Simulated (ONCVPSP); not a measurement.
# Pd: variants of one ONCV potential

Aim: generate and test one potential in full, then change one design choice at a time and see what happens to hardness, ghosts and transferability.

Program: ONCVPSP 4.0.1. Reference atom: PBE, non-relativistic, spherical and spin-unpolarised. All values are calculated.

1 further run of the same task is left out (set aside as unsound or not needed).

**1. Starting point**

Typed settings, in words:

```
element                 : palladium (Pd, Z = 46)
type                    : optimised norm-conserving Vanderbilt (ONCV)
frozen core             : [Ar] 3d10
valence charge          : 18
reference configuration : 4s2 4p6 4d10
partial waves           : 4s: rc 1.35 bohr, ncon 4, nbas 7, qcut 7.8 1/bohr, 2 projectors, debl 3.8 Ha; 4p: rc 1.15 bohr, ncon 3, nbas 7, qcut 8.4 1/bohr, 2 projectors, debl 2.3 Ha; 4d: rc 1.35 bohr, ncon 4, nbas 9, qcut 6.2 1/bohr, 1 projector
local potential         : polynomial inside 0.80 bohr (lpopt 5, dvloc0 0 Ha)
core correction         : polynomial model core, fcfact 0.45
```

**2. The first potential**

Pd.dat

```
# ATOM AND REFERENCE CONFIGURATION
# atsym  z   nc   nv     iexc    psfile
  Pd 46.00    6    3        4      upf
#
#   n    l    f
    1    0    2.00
    2    0    2.00
    2    1    6.00
    3    0    2.00
    3    1    6.00
    3    2   10.00
    4    0    2.00
    4    1    6.00
    4    2   10.00
#
# PSEUDOPOTENTIAL AND OPTIMIZATION
# lmax
    2
#
#   l,   rc,      ep,       ncon, nbas, qcut
    0    1.35    0.00    4    7    7.80
    1    1.15    0.00    3    7    8.40
    2    1.35    0.00    4    9    6.20
#
# LOCAL POTENTIAL
# lloc, lpopt,  rc(5),   dvloc0
    4    5    0.80    0.00
#
# VANDERBILT-KLEINMAN-BYLANDER PROJECTORs
# l, nproj, debl
    0    2    3.80
    1    2    2.30
    2    1    2.80
#
# MODEL CORE CHARGE
# icmod, fcfact, rcfact
    1    0.45    0.00
#
# LOG DERIVATIVE ANALYSIS
# epsh1, epsh2, depsh
   -4.00    5.00    0.02
#
# OUTPUT GRID
# rlmax, drl
    6.00    0.01
#
# TEST CONFIGURATIONS
# ncnf
    4
# nvcnf
#   n    l    f
    3
    4    0    2.00
    4    1    6.00
    4    2    9.00
#
    3
    4    0    2.00
    4    1    6.00
    4    2    8.00
#
    3
    4    0    2.00
    4    1    6.00
    4    2    7.00
#
    3
    4    0    2.00
    4    1    6.00
    4    2    6.00
#
```

Launch:

```sh
$ oncvpspnr.x < Pd.dat > Pd.out
```

The output, Pd.out (without the consistency checks and plot data):

```text
ONCVPSP  (Optimized Norm-Conservinng Vanderbilt PSeudopotential)
scalar-relativistic version 4.0.1

#   n    l    f        energy (Ha)
    1    0    2.00    -8.6118565E+02
    2    0    2.00    -1.2321886E+02
    2    1    6.00    -1.1444290E+02
    3    0    2.00    -2.2095708E+01
    3    1    6.00    -1.8588955E+01
    3    2   10.00    -1.2117051E+01
    4    0    2.00    -2.8874072E+00
    4    1    6.00    -1.8095362E+00
    4    2   10.00    -1.5105922E-01

Reference configufation results
  iterations    30
  all-electron total energy (Ha)   -4.93979104D+03

Begin loop to  construct optimized pseudo wave functions
and semi-local pseudopoentials for all angular momenta

   Wellstate for l =  0  n =  6
     eigenvalue =   0.9126
     asymptotic potential =   1.4126
     half-point radius =  4.3440

Calculating optimized projector #   1

 for l=   0

    Fraction of norm inside rc  0.868234
    Optimizing pswf for qcut=   7.81 a_B^-1,  ecut=  30.50 Ha
    Residual kinetic energy error=  1.81D-04 Ha

    Energy error per electron        Cutoff
         Ha          eV             Ha
         0.01000     0.27211       21.52
         0.00100     0.02721       26.69
         0.00010     0.00272       39.55
         0.00001     0.00027       71.08

Calculating optimized projector #   2

 for l=   0

    Fraction of norm inside rc  0.037040
    Optimizing pswf for qcut=   7.81 a_B^-1,  ecut=  30.50 Ha
    Residual kinetic energy error=  9.96D-05 Ha

    Energy error per electron        Cutoff
         Ha          eV             Ha
         0.01000     0.27211       17.73
         0.00100     0.02721       24.88
         0.00010     0.00272       30.70
         0.00001     0.00027       68.52

   Wellstate for l =  1  n =  5
     eigenvalue =   0.4905
     asymptotic potential =   0.9905
     half-point radius =  3.1485

Calculating optimized projector #   1

 for l=   1

    Fraction of norm inside rc  0.640222
    Optimizing pswf for qcut=   8.41 a_B^-1,  ecut=  35.40 Ha
    Residual kinetic energy error=  4.14D-04 Ha

    Energy error per electron        Cutoff
         Ha          eV             Ha
         0.01000     0.27211       21.29
         0.00100     0.02721       31.77
         0.00010     0.00272      108.37
         0.00001     0.00027      187.12

Calculating optimized projector #   2

 for l=   1

    Fraction of norm inside rc  0.065249
    Optimizing pswf for qcut=   8.41 a_B^-1,  ecut=  35.40 Ha
    Residual kinetic energy error=  1.28D-04 Ha

    Energy error per electron        Cutoff
         Ha          eV             Ha
         0.01000     0.27211       11.06
         0.00100     0.02721       27.57
         0.00010     0.00272       36.62
         0.00001     0.00027       87.78

Calculating optimized projector #   1

 for l=   2

    Fraction of norm inside rc  0.478390
    Optimizing pswf for qcut=   6.20 a_B^-1,  ecut=  19.21 Ha
    Residual kinetic energy error=  1.57D-02 Ha

    Energy error per electron        Cutoff
         Ha          eV             Ha
         0.01000     0.27211       20.73
         0.00100     0.02721      106.64
         0.00010     0.00272      168.09
         0.00001     0.00027      213.11

Construct Vanderbilt / Kleinmman-Bylander projectors

B matrix Hermiticity error, ll=   0
   1   2   -1.9297E-08

  Orthonormal projector coefficients  2.2905E+01  2.8618E+00

B matrix Hermiticity error, ll=   1
   1   2   -2.4840E-08

  Orthonormal projector coefficients  1.6148E+01  2.2905E+00

Model core correction analysis
  based on d2Exc/dn_idn_j

d2excae - all-electron derivatives

   -3.120598D-02   -2.769387D-02   -1.479592D-02
   -2.790634D-02   -2.523594D-02   -1.390560D-02
   -1.550604D-02   -1.450405D-02   -8.666166D-03

d2excps - pseudofunction derivatives with no core correction

   -3.533776D-02   -3.081995D-02   -1.589548D-02
   -3.103313D-02   -2.769325D-02   -1.501738D-02
   -1.660737D-02   -1.561723D-02   -9.389679D-03

rms 2nd derivative error    2.311320E-03

Polynomial model core charge

d2excps - pseudofunction derivatives with core correction

   -2.930532D-02   -2.669741D-02   -1.495506D-02
   -2.690985D-02   -2.485942D-02   -1.436212D-02
   -1.566512D-02   -1.496050D-02   -9.272891D-03

rms 2nd derivative error    8.547738E-04

Pseudoatom total energy -126.776072

Diagnostic tests using Vanderbilt-Kleinman-Bylander pseudopotentials
  1 or more projectors used as specified by nproj input data

   l    rcore       rmatch      e in        delta e   norm test  slope test

   0   1.3516130   1.3926509  -2.8874072   0.0000005   1.0000001   1.0000003
   0   1.3516130   1.3926509   0.9125928  -0.0000001   1.0000000   1.0000000

   1   1.1500240   1.1849412  -1.8095362   0.0001087   1.0000060   1.0000840
   1   1.1500240   1.1849412   0.4904638   0.0000799   1.0000237   1.0000237

   2   1.3516130   1.3926509  -0.1510592  -0.0000001   1.0000000   0.9999997

 Testing for bound ghosts
   n   l    E NL Schr. Eq   E Basis Diag.   E Cutoff

   1   0       -2.887407       -2.887395    103.69

   2   1       -1.809427       -1.808693    167.96

   3   2       -0.151059       -0.135984    188.26

 Testing for highly-localized positive-energy ghosts
       l    <radius>/rc     E Basis Diag.   E Cutoff

       0        0.194182        1.895573    103.69  WARNING - GHOST(+)

Test configuration 0

   n   l     f        eae           eps        diff
   1   0  2.0000 -861.18564508
   2   0  2.0000 -123.21886110
   2   1  6.0000 -114.44289568
   3   0  2.0000  -22.09570803
   3   1  6.0000  -18.58895466
   3   2 10.0000  -12.11705121
   4   0  2.0000   -2.88740720   -2.88740668    5.26D-07
   4   1  6.0000   -1.80953622   -1.80942748    1.09D-04
   4   2 10.0000   -0.15105922   -0.15105929   -7.07D-08

    Total energies and differences
      AE_ref= -4.93979104D+03  AE_tst= -4.93979104D+03  dif=  0.00D+00
      PS_ref= -1.26776072D+02  PS_tst= -1.26776072D+02  dif=  1.42D-13
      PSP excitation error= -1.42D-13

Test configuration 1

   n   l     f        eae           eps        diff
   1   0  2.0000 -861.60832667
   2   0  2.0000 -123.64389709
   2   1  6.0000 -114.86768656
   3   0  2.0000  -22.52105734
   3   1  6.0000  -19.01429268
   3   2 10.0000  -12.54248288
   4   0  2.0000   -3.30960531   -3.30932204    2.83D-04
   4   1  6.0000   -2.22878446   -2.22851886    2.66D-04
   4   2  9.0000   -0.54495349   -0.54496779   -1.43D-05

    Total energies and differences
      AE_ref= -4.93979104D+03  AE_tst= -4.93945099D+03  dif=  3.40D-01
      PS_ref= -1.26776072D+02  PS_tst= -1.26436014D+02  dif=  3.40D-01
      PSP excitation error= -6.65D-06

Test configuration 2

   n   l     f        eae           eps        diff
   1   0  2.0000 -862.13128675
   2   0  2.0000 -124.17123742
   2   1  6.0000 -115.39471633
   3   0  2.0000  -23.04578367
   3   1  6.0000  -19.53907901
   3   2 10.0000  -13.06783887
   4   0  2.0000   -3.82041085   -3.81972667    6.84D-04
   4   1  6.0000   -2.73392601   -2.73340447    5.22D-04
   4   2  8.0000   -1.01759642   -1.01752529    7.11D-05

    Total energies and differences
      AE_ref= -4.93979104D+03  AE_tst= -4.93867520D+03  dif=  1.12D+00
      PS_ref= -1.26776072D+02  PS_tst= -1.25660233D+02  dif=  1.12D+00
      PSP excitation error=  3.66D-06

Test configuration 3

psatom: WARNING lschvkbb convergence error n,l,iter=   3   2   3
ea(ii),et,emin,emax -1.510593E-01 -1.661652E-01 -1.661652E-01 -1.661652E-01
run_config: WARNING for fully non-local PS atom, stg. 1
 WARNING no output for configuration 4

Test configuration 4

psatom: WARNING lschvkbb convergence error n,l,iter=   3   2   3
ea(ii),et,emin,emax -1.510593E-01 -1.661652E-01 -1.661652E-01 -1.661652E-01
run_config: WARNING for fully non-local PS atom, stg. 1
 WARNING no output for configuration 5
```

The banner says scalar-relativistic, but this is the non-relativistic program.

It took 3.6 s on 1 thread, shared host.

Partial waves on a coarse radial grid (AE all-electron, PS pseudo):

| r (bohr) | 4s AE | 4s PS | 4p AE | 4p PS |
| --- | --- | --- | --- | --- |
| 0.068 | 0.2977 | 0.0511 | 0.3842 | 0.0125 |
| 0.135 | 0.2683 | 0.1087 | 0.0846 | 0.0485 |
| 0.202 | -0.2879 | 0.1794 | -0.3802 | 0.1071 |
| 0.270 | -0.6250 | 0.2677 | -0.5916 | 0.1876 |
| 0.338 | -0.5970 | 0.3732 | -0.5180 | 0.2870 |
| 0.405 | -0.3310 | 0.4909 | -0.2734 | 0.3996 |
| 0.473 | 0.0367 | 0.6187 | 0.0428 | 0.5237 |
| 0.540 | 0.3958 | 0.7455 | 0.3499 | 0.6488 |
| 0.608 | 0.7032 | 0.8665 | 0.6182 | 0.7708 |
| 0.675 | 0.9291 | 0.9702 | 0.8237 | 0.8784 |
| 0.742 | 1.0783 | 1.0516 | 0.9693 | 0.9676 |
| 0.810 | 1.1592 | 1.1063 | 1.0604 | 1.0348 |
| 0.878 | 1.1830 | 1.1303 | 1.1035 | 1.0761 |
| 0.945 | 1.1639 | 1.1239 | 1.1086 | 1.0902 |
| 1.013 | 1.1143 | 1.0899 | 1.0854 | 1.0778 |
| 1.080 | 1.0459 | 1.0340 | 1.0428 | 1.0414 |
| 1.148 | 0.9653 | 0.9610 | 0.9861 | 0.9861 |
| 1.215 | 0.8808 | 0.8799 | 0.9224 | 0.9224 |
| 1.283 | 0.7945 | 0.7945 | 0.8538 | 0.8538 |
| 1.350 | 0.7120 | 0.7120 | 0.7852 | 0.7852 |
| 1.418 | 0.6327 | 0.6327 | 0.7168 | 0.7168 |
| 1.485 | 0.5601 | 0.5601 | 0.6519 | 0.6519 |
| 1.553 | 0.4926 | 0.4926 | 0.5895 | 0.5895 |
| 1.620 | 0.4324 | 0.4324 | 0.5321 | 0.5321 |
| 1.688 | 0.3776 | 0.3776 | 0.4780 | 0.4780 |
| 1.755 | 0.3294 | 0.3294 | 0.4291 | 0.4291 |

Densities times 4π (e/bohr³); a dash where the program caps the true core:

| r (bohr) | pseudo valence | true core | model core |
| --- | --- | --- | --- |
| 0.068 | 1.334 | – | 310.2 |
| 0.202 | 3.458 | – | 288.2 |
| 0.338 | 7.838 | – | 209.2 |
| 0.473 | 13.88 | 137.4 | 103.3 |
| 0.608 | 19.5 | 31.35 | 30.84 |
| 0.742 | 21.95 | 6.566 | 6.566 |
| 0.878 | 20.77 | 1.302 | 1.302 |
| 1.013 | 16.58 | 0.2597 | 0.2597 |
| 1.148 | 11.39 | 0.05227 | 0.05227 |
| 1.283 | 7.476 | 0.01071 | 0.01071 |
| 1.418 | 4.896 | 0.002247 | 0.002247 |
| 1.553 | 3.213 | 0.0004781 | 0.0004781 |
| 1.688 | 2.133 | 0.0001039 | 0.0001039 |

**3. The configuration tests of the same run**

2 tests gave no usable energy difference (4s2 4p6 4d7; 4s2 4p6 4d6).

The tests as a table, with energies relative to 4s2 4p6 4d10.

| valence configuration | charge | ΔE all-electron (eV) | error AE − PS (meV) |
| --- | --- | --- | --- |
| 4s2 4p6 4d9 | +1 | 9.253 | -0.2 |
| 4s2 4p6 4d8 | +2 | 30.364 | +0.1 |

**4. Scattering by logarithmic derivatives**

Taken from the files of the generation run. The phase is arctan(r·R′/R) of the radial function R, unwrapped, with energies in Ha. A pole is an energy at which the radial function vanishes at the test radius. The pseudo phase is shifted by a multiple of π to meet the all-electron one at the reference energy. Levels narrower than the energy grid can be missing from the poles. The last column is the largest difference on the grid between −0.5 and +0.5 Ha.

| channel | radius (bohr) | reference (Ha) | poles AE | poles PS | window around the reference with phases within 0.05 rad (Ha) | largest difference near zero (rad) |
| --- | --- | --- | --- | --- | --- | --- |
| s | 1.37 | -2.89 | -1.59 | -1.59 | below 1.9 | 0.000 |
| p | 1.16 | -1.81 | 1.80 | 1.80 | the whole range | 0.000 |
| d | 1.37 | -0.15 | 2.19 | 2.19 | the whole range | 0.000 |

Phases (rad) along the scan:

| E (Ha) | s AE | s PS | d AE | d PS |
| --- | --- | --- | --- | --- |
| -3.98 | -0.177 | -0.178 | 1.166 | 1.166 |
| -3.50 | -0.868 | -0.868 | 1.116 | 1.115 |
| -3.02 | -1.221 | -1.221 | 1.045 | 1.045 |
| -2.54 | -1.397 | -1.397 | 0.940 | 0.940 |
| -2.06 | -1.501 | -1.501 | 0.769 | 0.769 |
| -1.58 | -1.572 | -1.573 | 0.468 | 0.468 |
| -1.10 | -1.628 | -1.628 | -0.046 | -0.045 |
| -0.62 | -1.675 | -1.675 | -0.629 | -0.629 |
| -0.14 | -1.719 | -1.719 | -1.017 | -1.017 |
| 0.34 | -1.763 | -1.763 | -1.236 | -1.236 |
| 0.82 | -1.811 | -1.811 | -1.369 | -1.369 |
| 1.30 | -1.868 | -1.868 | -1.458 | -1.458 |
| 1.78 | -1.938 | -1.941 | -1.525 | -1.524 |
| 2.26 | -2.033 | -2.029 | -1.579 | -1.578 |
| 2.74 | -2.170 | -2.166 | -1.626 | -1.625 |
| 3.22 | -2.387 | -2.378 | -1.671 | -1.670 |
| 3.70 | -2.738 | -2.723 | -1.717 | -1.715 |
| 4.18 | -3.232 | -3.211 | -1.768 | -1.765 |
| 4.66 | -3.698 | -3.680 | -1.829 | -1.824 |

**5. Plane-wave cutoff and ghosts**

Read off the output, the cutoffs (Ha) at which the residual kinetic energy of the hardest occupied pseudo-wave falls to 1 and 0.1 mHa per electron: 107 Ha and 168 Ha.

The program's own ghost test: no bound ghost flagged; GHOST(+) flagged for s at 51.6 eV.

Cutoff (Ha) at which the first wave of each channel reaches a given error (Ha per electron):

| error | s | p | d |
| --- | --- | --- | --- |
| 1.0e-02 | 21.5 | 21.3 | 20.7 |
| 3.2e-03 | 24.4 | 27.4 | 39.5 |
| 1.0e-03 | 26.7 | 31.8 | 106.6 |
| 3.2e-04 | 29.4 | 38.8 | 155.6 |
| 1.0e-04 | 39.6 | 108.4 | 168.1 |
| 3.2e-05 | 63.1 | 133.4 | 178.3 |
| 1.0e-05 | 71.1 | 187.1 | 213.1 |

[end of part 1 of 2]
